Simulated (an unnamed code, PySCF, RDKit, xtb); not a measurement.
# C5H7F3Si: which of the isomers drawn lies lowest?, part 2 of 3

A sample of isomers of C5H7F3Si is drawn. Aim: find which of them has the lowest free energy at 298.15 K, then its properties. The sample is small against all isomers, and the most stable one of this formula need not be in it.

xtb, the unnamed code and PySCF; isolated molecules. The steps go on from the part before.

## Step 6: After refinement

```csv
label,spin,r2SCAN-D4/def2-SVP (kcal/mol),"PBE0-D3(BJ)/def2-SVP, relaxed (kcal/mol)",time
c124c,singlet,0.0,0.0,41 s
c208a,singlet,19.1,19.2,42 s
c517a,singlet,47.0,48.8,46 s
```

c124c: Bond lengths: C1–C2 1.493 Å, C2–C3 1.343 Å, C3–C4 1.503 Å, C2–C5 1.508 Å, C1–F6 1.355 Å, C1–F7 1.356 Å, C4–Si9 1.887 Å, C5–Si9 1.881 Å, F8–Si9 1.631 Å, C1–H10 1.104 Å, C3–H11 1.096 Å, C4–H12 1.105 Å, C4–H13 1.104 Å, Si9–H14 1.488 Å, C5–H15 1.103 Å, C5–H16 1.103 Å. Some angles: C1–C2–C3 122.1°, C1–C2–C5 118.6°, C3–C2–C5 119.3°, C2–C1–F6 110.3°, C2–C1–F7 110.1°, F6–C1–F7 106.8°, C2–C3–C4 119.1°, C3–C4–Si9 102.2°, C2–C5–Si9 102.1°, C4–Si9–C5 96.5°.

c208a: Bond lengths: C1–C2 1.336 Å, C2–C3 1.513 Å, C3–C4 1.529 Å, C4–C5 1.520 Å, C3–F6 1.372 Å, C5–F7 1.396 Å, C2–Si9 1.868 Å, C5–Si9 1.910 Å, F8–Si9 1.629 Å, C1–H10 1.094 Å, C1–H11 1.096 Å, C3–H12 1.106 Å, C4–H13 1.101 Å, C4–H14 1.104 Å, C5–H15 1.101 Å, Si9–H16 1.484 Å. Some angles: C1–C2–C3 122.8°, C1–C2–Si9 129.3°, C3–C2–Si9 107.2°, C2–C3–C4 108.1°, C2–C3–F6 112.2°, C4–C3–F6 111.0°, C3–C4–C5 108.5°, C4–C5–F7 108.8°, C4–C5–Si9 103.2°, F7–C5–Si9 106.5°.

c517a: Bond lengths: C1–C2 1.453 Å, C2–C3 1.212 Å, C3–C4 1.455 Å, C4–C5 1.518 Å, C5–F6 1.365 Å, C5–F7 1.367 Å, C5–Si9 1.921 Å, F8–Si9 1.627 Å, C1–H10 1.101 Å, C1–H11 1.101 Å, C1–H12 1.101 Å, C4–H13 1.102 Å, C4–H14 1.104 Å, Si9–H15 1.485 Å, Si9–H16 1.483 Å. Some angles: C1–C2–C3 179.9°, C2–C3–C4 178.4°, C3–C4–C5 112.8°, C4–C5–F6 107.8°, C4–C5–F7 109.5°, C4–C5–Si9 116.7°, F6–C5–F7 106.7°, F6–C5–Si9 109.1°, F7–C5–Si9 106.6°, C5–Si9–F8 106.9°.

## Step 7: Are they minima? Harmonic frequencies

The lowest few in one piece go on as finalists. In this search the thermal terms come from GFN2-xTB at its own nearest minimum. The first, c124c:

Contents of start.xyz:

```xyz
16
c124c
C      0.130356    -2.019057     1.420274
C      0.142016    -1.055700     0.280286
C     -0.880665    -0.963345    -0.585903
C     -0.803688     0.040088    -1.702736
C      1.338591    -0.154900     0.108169
F      1.201544    -2.846192     1.346812
F      0.231759    -1.351294     2.596582
F      1.902826     0.131419    -2.714428
Si     0.952508     0.705227    -1.519618
H     -0.784724    -2.635778     1.447796
H     -1.762823    -1.606131    -0.482058
H     -1.573244     0.824659    -1.591920
H     -0.979962    -0.423162    -2.688671
H      1.101613     2.185299    -1.540566
H      1.433322     0.539600     0.960294
H      2.273913    -0.738147     0.073432
```

Run with:

```bash
xtb start.xyz --gfn 2 --ohess tight
```

Standard output, shortened:

```text
[...]
         ::                     SUMMARY                     ::
         :::::::::::::::::::::::::::::::::::::::::::::::::::::
         :: total energy             -30.243716455832 Eh    ::
         :: gradient norm              0.000104709725 Eh/a0 ::
         :: HOMO-LUMO gap              4.903813741930 eV    ::
         ::.................................................::
         :: SCC energy               -30.505726567857 Eh    ::
         :: -> isotropic ES            0.056865989240 Eh    ::
         :: -> anisotropic ES          0.000614699488 Eh    ::
         :: -> anisotropic XC         -0.004765115609 Eh    ::
         :: -> dispersion             -0.011707929985 Eh    ::
         :: repulsion energy           0.262010112025 Eh    ::
         :: add. restraining           0.000000000000 Eh    ::
         :: total charge               0.000000000000 e     ::
         :::::::::::::::::::::::::::::::::::::::::::::::::::::
[...]
          | TOTAL ENERGY              -30.243716455840 Eh   |
          | TOTAL ENTHALPY            -30.123940425634 Eh   |
          | TOTAL FREE ENERGY         -30.170001074634 Eh   |
          | GRADIENT NORM               0.000104703748 Eh/α |
[...]
```

## Step 8: Thermal terms of the finalists

As xtb prints them, at 298.15 K, with its own treatment of low modes:

| label | SMILES | spin | lowest mode (cm⁻¹) | zero-point (kcal/mol) | G − E (kcal/mol) |
| --- | --- | --- | --- | --- | --- |
| c124c | FC(F)C1=CC[Si@H](F)C1 | singlet | 39 | 68.5 | 46.3 |
| c208a | C=C1[C@@H](F)C[C@H](F)[Si@H]1F | singlet | 47 | 68.7 | 46.8 |
| c517a | CC#CCC(F)(F)[SiH2]F | singlet | 23i | 65.0 | 41.9 |

c517a keeps an imaginary mode, a small one that points to a nearly free motion; the harmonic terms are rough for it.

## Step 9: The final energy

Each finalist gets a single point at CCSD(T)/def2-SVP + MP2/def2-TZVPP - MP2/def2-SVP.

c124c, CCSD(T)/def2-SVP:

Contents of input.yaml:

```yaml
crystal:
  periodic: [false, false, false]
  atoms:
    - {symbol: C, position_ang: [0.130356, -2.019057, 1.420274]}
    - {symbol: C, position_ang: [0.142016, -1.055700, 0.280286]}
    - {symbol: C, position_ang: [-0.880665, -0.963345, -0.585903]}
    - {symbol: C, position_ang: [-0.803688, 0.040088, -1.702736]}
    - {symbol: C, position_ang: [1.338591, -0.154900, 0.108169]}
    - {symbol: F, position_ang: [1.201544, -2.846192, 1.346812]}
    - {symbol: F, position_ang: [0.231759, -1.351294, 2.596582]}
    - {symbol: F, position_ang: [1.902826, 0.131419, -2.714428]}
    - {symbol: Si, position_ang: [0.952508, 0.705227, -1.519618]}
    - {symbol: H, position_ang: [-0.784724, -2.635778, 1.447796]}
    - {symbol: H, position_ang: [-1.762823, -1.606131, -0.482058]}
    - {symbol: H, position_ang: [-1.573244, 0.824659, -1.591920]}
    - {symbol: H, position_ang: [-0.979962, -0.423162, -2.688671]}
    - {symbol: H, position_ang: [1.101613, 2.185299, -1.540566]}
    - {symbol: H, position_ang: [1.433322, 0.539600, 0.960294]}
    - {symbol: H, position_ang: [2.273913, -0.738147, 0.073432]}
basis:
  gaussian:
    orbitals: def2-SVP
correlation:
  method: ccsd_t
  frozen_orbitals: {F: 1, Si: 5, C: 1, H: 0}
```

Run with:

```bash
dft run input.yaml --threads 4 --pin off --max-ram 7830MiB --events-out events.jsonl --progress --plain --runs-dir runs
```

Standard output, shortened:

```text
Warning: RAYON_NUM_THREADS=4 ignored (pool sized by the plan → 4); use --threads N
Functional definition: HF
  name "HF"
[...]
1643 factors; integrals over basis functions are off by at most 1.5e-3 eV
[...]
mean field -21231.70051869 eV, -780.2506026985 hartree, gradient 2.7e-6 eV, S^2 0.000000; 0 other end points of the search recorded, 0 dependent functions left out
13 core orbitals not correlated: weight in the atoms' cores, before any rotation towards them, 1.000 or more for the frozen orbitals, at most 0.000 for the correlated occupied ones
reference -21231.70051869 eV, -780.2506026985 hartree; 26, 26 occupied and 126, 126 virtual orbitals, 1643 factors
second order -35.63381444 eV of doubles, -0.00000000 eV of singles
cycle   1  -36.25288481 eV  change   -6.2e-1 eV  update   1.3e-1
[...]
cycle   9  -37.28952418 eV  change   -1.1e-5 eV  update   2.5e-5
perturbative correction -1.04049141 eV, -0.0382373540 hartree
Total energy: -21270.03053429 eV, -781.6592047906 hartree
```

Wall time 97 s (4 threads of Arm Neoverse V1, shared host); peak memory 2 GiB.

## Step 10: c124c at MP2/def2-TZVPP

Contents of input.yaml:

```yaml
crystal:
  periodic: [false, false, false]
  atoms:
    - symbol: C
      position_ang: [0.130356, -2.019057, 1.420274]
    - symbol: C
      position_ang: [0.142016, -1.055700, 0.280286]
    - symbol: C
      position_ang: [-0.880665, -0.963345, -0.585903]
    - symbol: C
      position_ang: [-0.803688, 0.040088, -1.702736]
    - symbol: C
      position_ang: [1.338591, -0.154900, 0.108169]
    - symbol: F
      position_ang: [1.201544, -2.846192, 1.346812]
    - symbol: F
      position_ang: [0.231759, -1.351294, 2.596582]
    - symbol: F
      position_ang: [1.902826, 0.131419, -2.714428]
    - symbol: Si
      position_ang: [0.952508, 0.705227, -1.519618]
    - symbol: H
      position_ang: [-0.784724, -2.635778, 1.447796]
    - symbol: H
      position_ang: [-1.762823, -1.606131, -0.482058]
    - symbol: H
      position_ang: [-1.573244, 0.824659, -1.591920]
    - symbol: H
      position_ang: [-0.979962, -0.423162, -2.688671]
    - symbol: H
      position_ang: [1.101613, 2.185299, -1.540566]
    - symbol: H
      position_ang: [1.433322, 0.539600, 0.960294]
    - symbol: H
      position_ang: [2.273913, -0.738147, 0.073432]
basis:
  gaussian:
    orbitals: def2-TZVPP
correlation:
  method: mp2
  frozen_orbitals: {F: 1, Si: 5, C: 1, H: 0}
```

Run with:

```bash
dft run input.yaml --threads 4 --pin off --max-ram 7830MiB --events-out events.jsonl --progress --plain --runs-dir runs
```

Standard output, shortened:

```text
Warning: RAYON_NUM_THREADS=4 ignored (pool sized by the plan → 4); use --threads N
Functional definition: HF
  name "HF"
[...]
2373 factors; integrals over basis functions are off by at most 1.0e-3 eV
[...]
mean field -21250.68926739 eV, -780.9484263421 hartree, gradient 5.8e-6 eV, S^2 0.000000; 0 other end points of the search recorded, 0 dependent functions left out
13 core orbitals not correlated: weight in the atoms' cores, before any rotation towards them, 1.000 or more for the frozen orbitals, at most 0.000 for the correlated occupied ones
reference -21250.68926739 eV, -780.9484263421 hartree; 26, 26 occupied and 349, 349 virtual orbitals, 2373 factors
second order -45.52042311 eV of doubles, -0.00000000 eV of singles
Total energy: -21296.20969051 eV, -782.6212710367 hartree
```

Run time: 22 s. Hardware: 4 threads of Arm Neoverse V1, shared host; peak memory 1.7 GiB.

## Step 11: c208a at CCSD(T)/def2-SVP

Contents of input.yaml:

```yaml
crystal:
  periodic: [false, false, false]
  atoms:
    - {symbol: C, position_ang: [-0.529065, 0.288342, -1.673371]}
    - {symbol: C, position_ang: [0.058684, 0.332217, -0.474184]}
    - {symbol: C, position_ang: [-0.664625, 0.777108, 0.777915]}
    - {symbol: C, position_ang: [-0.213070, -0.119933, 1.930855]}
    - {symbol: C, position_ang: [1.305003, -0.199162, 1.915183]}
    - {symbol: F, position_ang: [-2.028481, 0.738584, 0.630812]}
    - {symbol: F, position_ang: [1.824352, 1.024742, 2.341047]}
    - {symbol: F, position_ang: [1.900584, -1.897987, -0.405299]}
    - {symbol: Si, position_ang: [1.716026, -0.346612, 0.055978]}
    - {symbol: H, position_ang: [-0.007087, -0.082266, -2.560580]}
    - {symbol: H, position_ang: [-1.569439, 0.606742, -1.802599]}
    - {symbol: H, position_ang: [-0.388384, 1.823357, 1.007527]}
    - {symbol: H, position_ang: [-0.588001, 0.242485, 2.900722]}
    - {symbol: H, position_ang: [-0.628201, -1.128572, 1.760692]}
    - {symbol: H, position_ang: [1.684978, -0.989094, 2.581856]}
    - {symbol: H, position_ang: [2.938309, 0.380480, -0.367361]}
basis:
  gaussian:
    orbitals: def2-SVP
correlation:
  method: ccsd_t
  frozen_orbitals: {F: 1, Si: 5, C: 1, H: 0}
```

Run with:

```bash
dft run input.yaml --threads 4 --pin off --max-ram 7830MiB --events-out events.jsonl --progress --plain --runs-dir runs
```

Standard output, shortened:

```text
Warning: RAYON_NUM_THREADS=4 ignored (pool sized by the plan → 4); use --threads N
Functional definition: HF
  name "HF"
[...]
1641 factors; integrals over basis functions are off by at most 1.3e-3 eV
[...]
mean field -21230.87849936 eV, -780.2203940451 hartree, gradient 1.1e-6 eV, S^2 0.000000; 0 other end points of the search recorded, 0 dependent functions left out; unrestricted orbitals would lower it
13 core orbitals not correlated: weight in the atoms' cores, before any rotation towards them, 1.000 or more for the frozen orbitals, at most 0.000 for the correlated occupied ones
reference -21230.87849936 eV, -780.2203940451 hartree; 26, 26 occupied and 126, 126 virtual orbitals, 1641 factors
second order -35.57967120 eV of doubles, -0.00000000 eV of singles
cycle   1  -36.24339189 eV  change   -6.6e-1 eV  update   1.3e-1
[...]
cycle   9  -37.31220514 eV  change   -9.6e-6 eV  update   3.7e-5
perturbative correction -1.04010523 eV, -0.0382231623 hartree
Total energy: -21269.23080973 eV, -781.6298154553 hartree
```

Run time: 1.7 min. Hardware: 4 threads of Arm Neoverse V1, shared host; peak memory 2 GiB.

For c208a the log finds that unrestricted Hartree-Fock orbitals lie lower, a sign to watch the closed-shell reference there.

## Step 12: Putting it together

Energies in kcal/mol from c124c; G adds the thermal terms to the CCSD(T)/def2-SVP + MP2/def2-TZVPP - MP2/def2-SVP energy. The columns left of the relaxed level are at the tight-binding geometries.

```csv
label,SMILES,spin,GFN2-xTB,HF/STO-3G,r2SCAN-D4/def2-SVP,PBE0-D3(BJ)/def2-SVP,HF/def2-SVP,MP2/def2-SVP,CCSD(T)/def2-SVP + MP2/def2-TZVPP - MP2/def2-SVP,G,share at equilibrium,T1
c124c,FC(F)C1=CC[Si@H](F)C1,singlet,0.0,0.0,0.0,0.0,0.0,0.0,0.0,0.0,100.0 %,0.011
c208a,C=C1[C@@H](F)C[C@H](F)[Si@H]1F,singlet,7.9,15.6,19.1,19.2,19.0,20.2,17.7,18.2,< 0.1 %,0.012
c517a,CC#CCC(F)(F)[SiH2]F,singlet,20.6,53.0,47.0,48.8,40.6,42.7,43.5,39.2,< 0.1 %,0.012
```

Lowest found: c124c, `FC(F)C1=CC[Si@H](F)C1`, a singlet. Bond lengths: C1–C2 1.493 Å, C2–C3 1.343 Å, C3–C4 1.503 Å, C2–C5 1.508 Å, C1–F6 1.355 Å, C1–F7 1.356 Å, C4–Si9 1.887 Å, C5–Si9 1.881 Å, F8–Si9 1.631 Å, C1–H10 1.104 Å, C3–H11 1.096 Å, C4–H12 1.105 Å, C4–H13 1.104 Å, Si9–H14 1.488 Å, C5–H15 1.103 Å, C5–H16 1.103 Å. Some angles: C1–C2–C3 122.1°, C1–C2–C5 118.6°, C3–C2–C5 119.3°, C2–C1–F6 110.3°, C2–C1–F7 110.1°, F6–C1–F7 106.8°, C2–C3–C4 119.1°, C3–C4–Si9 102.2°, C2–C5–Si9 102.1°, C4–Si9–C5 96.5°.

```xyz
16

C     0.1304   -2.0191    1.4203
C     0.1420   -1.0557    0.2803
C    -0.8807   -0.9633   -0.5859
C    -0.8037    0.0401   -1.7027
C     1.3386   -0.1549    0.1082
F     1.2015   -2.8462    1.3468
F     0.2318   -1.3513    2.5966
F     1.9028    0.1314   -2.7144
Si    0.9525    0.7052   -1.5196
H    -0.7847   -2.6358    1.4478
H    -1.7628   -1.6061   -0.4821
H    -1.5732    0.8247   -1.5919
H    -0.9800   -0.4232   -2.6887
H     1.1016    2.1853   -1.5406
H     1.4333    0.5396    0.9603
H     2.2739   -0.7381    0.0734
```

## Step 13: Density, orbitals and dipole (PBE0/def2-SVPD)

Contents of input.yaml:

```yaml
crystal:
  periodic: [false, false, false]
  atoms:
    - {symbol: C, position_ang: [0.130356, -2.019057, 1.420274]}
    - {symbol: C, position_ang: [0.142016, -1.055700, 0.280286]}
    - {symbol: C, position_ang: [-0.880665, -0.963345, -0.585903]}
    - {symbol: C, position_ang: [-0.803688, 0.040088, -1.702736]}
    - {symbol: C, position_ang: [1.338591, -0.154900, 0.108169]}
    - {symbol: F, position_ang: [1.201544, -2.846192, 1.346812]}
    - {symbol: F, position_ang: [0.231759, -1.351294, 2.596582]}
    - {symbol: F, position_ang: [1.902826, 0.131419, -2.714428]}
    - {symbol: Si, position_ang: [0.952508, 0.705227, -1.519618]}
    - {symbol: H, position_ang: [-0.784724, -2.635778, 1.447796]}
    - {symbol: H, position_ang: [-1.762823, -1.606131, -0.482058]}
    - {symbol: H, position_ang: [-1.573244, 0.824659, -1.591920]}
    - {symbol: H, position_ang: [-0.979962, -0.423162, -2.688671]}
    - {symbol: H, position_ang: [1.101613, 2.185299, -1.540566]}
    - {symbol: H, position_ang: [1.433322, 0.539600, 0.960294]}
    - {symbol: H, position_ang: [2.273913, -0.738147, 0.073432]}
basis:
  gaussian:
    orbitals: def2-SVPD
hamiltonian:
  xc: {name: PBE0}
output: {forces: true, orbitals: {seedname: orbitals}}
```

Run with:

```bash
dft run input.yaml --threads 4 --pin off --max-ram 7830MiB --events-out events.jsonl --progress --plain --runs-dir runs
```

Standard output, shortened:

```text
Warning: RAYON_NUM_THREADS=4 ignored (pool sized by the plan → 4); use --threads N
Functional definition: PBE0
  name "PBE0"
[...]
2093 factors; their error is unknown
[...]
mean field -21300.01629967 eV, -782.7611613434 hartree, gradient 5.0e-5 eV, S^2 0.000000; 0 other end points of the search recorded, 0 dependent functions left out
[...]
reference -21300.01634520 eV, -782.7611630164 hartree; 39, 39 occupied and 210, 210 virtual orbitals, 2093 factors
[...]
Atom 11 at    -1.573244     0.824659    -1.591920 Å, force     0.036766    -0.040852     0.004760 eV/Å
Atom 12 at    -0.979962    -0.423162    -2.688671 Å, force    -0.008843     0.009269     0.056454 eV/Å
Atom 13 at     1.101613     2.185299    -1.540566 Å, force     0.010251    -0.008311    -0.011742 eV/Å
Atom 14 at     1.433322     0.539600     0.960294 Å, force     0.009940    -0.014722    -0.054311 eV/Å
Atom 15 at     2.273913    -0.738147     0.073432 Å, force    -0.028177     0.049360     0.007177 eV/Å
Dipole moment:    -0.512774     0.203789    -0.113407 e Å
```

It took 13 s on 4 threads of Arm Neoverse V1, shared host; peak memory 1 GiB.

## Step 14: Electronic excitations (TD-PBE0/def2-SVPD)

An in-house driver calls PySCF's response routines at TD-PBE0/def2-SVPD; it has no typed input.

Standard output:

```text
coarse grid: 14656 points
cycle   1  E = -782.5362761577  dE =  1.106e+00  |g| = 8.053e-01  |ddm| = 7.215e+00
cycle   2  E = -782.4262548321  dE =  1.100e-01  |g| = 1.164e+00  |ddm| = 2.345e+00
cycle   3  E = -782.6558562520  dE = -2.296e-01  |g| = 8.971e-02  |ddm| = 1.295e+00
cycle   4  E = -782.6571215377  dE = -1.265e-03  |g| = 4.454e-02  |ddm| = 2.216e-01
cycle   5  E = -782.6575636177  dE = -4.421e-04  |g| = 1.039e-02  |ddm| = 8.876e-02
cycle   6  E = -782.6575829857  dE = -1.937e-05  |g| = 4.957e-03  |ddm| = 2.865e-02
cycle   7  E = -782.6575894099  dE = -6.424e-06  |g| = 7.660e-04  |ddm| = 9.824e-03
final grid: 140384 points
cycle   8  E = -782.7611982209  dE = -3.597e-05  |g| = 8.071e-03  |ddm| = 1.536e-01
cycle   9  E = -782.7611874107  dE =  1.081e-05  |g| = 1.087e-02  |ddm| = 3.584e-02
cycle  10  E = -782.7612136834  dE = -2.627e-05  |g| = 8.847e-04  |ddm| = 1.927e-02
cycle  11  E = -782.7612138234  dE = -1.400e-07  |g| = 2.494e-04  |ddm| = 1.538e-03
cycle  12  E = -782.7612138344  dE = -1.099e-08  |g| = 9.880e-05  |ddm| = 6.359e-04
cycle  13  E = -782.7612138364  dE = -2.005e-09  |g| = 3.476e-05  |ddm| = 1.958e-04
cycle  14  E = -782.7612138366  dE = -2.815e-10  |g| = 9.966e-06  |ddm| = 7.601e-05
converged SCF energy = -782.7612138366

Static polarisability (au): isotropic 82.026, principal 65.534 84.860 95.684

Singlet excitations
state   eV       nm        f      main configurations
  1   6.8709    180.4   0.00343   H-1->L 0.98
  2   6.9764    177.7   0.25580   H->L 0.85, H->L+1 0.08
  3   7.0472    175.9   0.02214   H->L+1 0.83, H->L+2 0.08
  4   7.2040    172.1   0.00271   H->L+2 0.90
  5   7.3290    169.2   0.00018   H-2->L 0.96
  6   7.6014    163.1   0.00351   H->L+3 0.96
  7   7.7480    160.0   0.00735   H-1->L+1 0.95
  8   7.9631    155.7   0.00446   H->L+4 0.92

Triplet excitations (Tamm-Dancoff, eV): 4.1935 6.6951 6.9041
```

The roots found:

| excited state | energy (eV) | strength |
| --- | --- | --- |
| 1 | 6.871 | 0.0034 |
| 2 | 6.976 | 0.2558 |
| 3 | 7.047 | 0.0221 |
| 4 | 7.204 | 0.0027 |
| 5 | 7.329 | 0.0002 |
| 6 | 7.601 | 0.0035 |
| 7 | 7.748 | 0.0073 |
| 8 | 7.963 | 0.0045 |

(Part 2 of 3 ends here.)
